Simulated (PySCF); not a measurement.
# CH4As (SMILES C[AsH]): USCS-MP2/aug-cc-pVDZ

Aim: the vertical ionisation energy of CH4As at USCS-MP2/aug-cc-pVDZ, from 2 runs. The job is set up through a Python script.

The results are computed with PySCF 2.14.0.

4 further runs of the same task are left out: 4 set aside as unsound or not needed.

**1. The system as given**

The species is CH4As (6 atoms), meant as a doublet with charge 0. As SMILES, `C[AsH]`. Geometry: relaxed at PBE0-D4/def2-TZVP.

Bond lengths: C1–As2 1.967 Å, C1–H3 1.091 Å, C1–H4 1.090 Å, C1–H5 1.091 Å, As2–H6 1.530 Å. Angles: C1–As2–H6 94.2°, As2–C1–H3 110.3°, As2–C1–H4 109.1°, As2–C1–H5 110.4°, H3–C1–H4 109.2°, H3–C1–H5 108.6°, H4–C1–H5 109.2°.

**2. A single-point energy at USCS-MP2/aug-cc-pVDZ**

File start.xyz:

```xyz
6
CH4As
C      0.022300    -0.363400    -0.429300
As     0.319400     0.121300     1.453800
H     -1.034100    -0.264500    -0.684500
H      0.333200    -1.396000    -0.584800
H      0.601600     0.288500    -1.085200
H     -0.200200     1.550100     1.283800
```

File input.py:

```python
from pyscf import gto, mp

system = gto.Mole()
system.atom = 'start.xyz'
system.spin = 1
system.basis = 'aug-cc-pvdz'
system.charge = 0
system.verbose = 3
system.max_memory = 1860
system.build()

hf = system.UHF()
hf.conv_tol = 1e-10
hf.kernel()
if not hf.converged:
    hf = hf.newton().run(hf.mo_coeff, hf.mo_occ)

pt = mp.MP2(hf, frozen=10).run()
e_tot = hf.e_tot + 1.2 * pt.e_corr_os + pt.e_corr_ss / 3
print('Final energy', e_tot)
```

On the command line:

```
$ OMP_NUM_THREADS=1 python input.py
```

The log of the run:

```text
converged SCF energy = -2274.35259743025  <S^2> = 0.76556889  2S+1 = 2.0155088
E(UMP2) = -2274.62731490279  E_corr = -0.274717472548596
E(SCS-UMP2) = -2274.62792721795  E_corr = -0.27532978770602
Final energy -2274.6279272179518
```

Run time: 3.9 s. Hardware: 1 thread of Arm Neoverse V2, shared host; peak memory 0.24 GiB.

**3. The singlet cation**

File run.py:

```python
from pyscf import gto, scf, mp

system = gto.M(
    atom='''
C      0.042141    -0.686726    -0.811259
As     0.603579     0.229224     2.747284
H     -1.954166    -0.499833    -1.293518
H      0.629657    -2.638058    -1.105112
H      1.136859     0.545186    -2.050731
H     -0.378323     2.929264     2.426030
''',
    verbose=3,
    spin=0,
    unit='bohr',
    charge=1,
    basis='aug-cc-pvdz',
    max_memory=1860,
)

myscf = scf.RHF(system)
myscf.conv_tol = 1e-10
myscf.kernel()
if not myscf.converged:
    myscf = myscf.newton().run(myscf.mo_coeff, myscf.mo_occ)

pt = mp.MP2(myscf, frozen=10).run()
energy = myscf.e_tot + 1.2 * pt.e_corr_os + pt.e_corr_ss / 3
print('Final energy', energy)
```

On the command line:

```
$ OMP_NUM_THREADS=1 python run.py
```

The log of the run:

```text
converged SCF energy = -2274.05135729674
E(RMP2) = -2274.31279325484  E_corr = -0.26143595810336
E(SCS-RMP2) = -2274.31718227623  E_corr = -0.26582497949027
Final energy -2274.3171822762306
```

It took 2.1 s on 1 thread of Arm Neoverse V2, shared host; peak memory 0.23 GiB.

**4. What came out**

Level: USCS-MP2/aug-cc-pVDZ, 10 core orbitals frozen.

```
                                                                 quantity           value
                                              doublet CH4As: total energy  -2274.62793 Eh
                      doublet CH4As: dipole moment (Hartree–Fock density)          1.15 D
doublet CH4As: HOMO energy (Hartree–Fock orbitals) (highest over α and β)        -9.11 eV
 doublet CH4As: LUMO energy (Hartree–Fock orbitals) (lowest over α and β)         0.82 eV
              doublet CH4As: correlation energy (10 core orbitals frozen)      -275.3 mEh
                         doublet CH4As: ⟨S²⟩ of the reference determinant           0.766
                                             singlet cation: total energy  -2274.31718 Eh
                      singlet cation: HOMO energy (Hartree–Fock orbitals)       -17.58 eV
                      singlet cation: LUMO energy (Hartree–Fock orbitals)        -7.34 eV
                    singlet cation: HOMO–LUMO gap (Hartree–Fock orbitals)        10.24 eV
             singlet cation: correlation energy (10 core orbitals frozen)      -265.8 mEh
                       vertical ionisation energy (to the singlet cation)        8.456 eV
```

What this shows: The vertical ionisation energy comes to 8.46 eV (195 kcal/mol). Only the singlet of the ionised species was computed; a triplet could lie lower.
